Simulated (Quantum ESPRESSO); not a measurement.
The system is CuF3.

```
CELL_PARAMETERS angstrom
3.76477 0.00000 0.00000
0.00000 3.76477 0.00000
0.00000 0.00000 3.76477
ATOMIC_POSITIONS crystal
Cu 0.00000 0.00000 0.00000
F 0.50000 0.00000 0.00000
F 0.00000 0.00000 0.50000
F 0.00000 0.50000 0.00000
```

The cell comes from a database or a generator and needn't be the stable form of this composition.

| Quantity | Value |
| --- | --- |
| Program | Quantum ESPRESSO 7.5 |
| Task | phonons |
| Functional | LDA |
| Potentials or basis | GBRV 1.5 LDA |
| Cutoff | 762 eV |
| Density cutoff | 6095 eV |
| k mesh | 2 × 2 × 2 |
| Occupations | fermi-dirac, width 0.05 eV |
| Spin | no spin polarisation |
| Form of the LDA correlation | PZ81 |
| Mixing beta | 0.5 |
| Most SCF iterations | 120 |
| SCF threshold | 8e-10 Ry |

What is the highest optical frequency at the zone centre?

527 cm⁻¹, a mode of symmetry T1u (IR).

Optical modes at Γ, degenerate ones joined:
| cm⁻¹ | components | symmetry | active in |
| --- | --- | --- | --- |
| 225 | 3 | T2u | silent |
| 296 | 3 | T1u | IR |
| 527 | 3 | T1u | IR |

Caveat: the k mesh is coarse (spacing up to 0.83 Å⁻¹), so the values aren't converged; the mesh is thin for the phonons of a metal; the cell is more than 3 GPa from zero pressure, which shifts response properties; the run has no spin polarisation.

Run time: the LDA phonon run behind this needed 8.7 min of wall time on one thread of Intel Xeon at 2.5 GHz (Skylake/Cascade Lake). The host was shared with other jobs, which can slow a run.
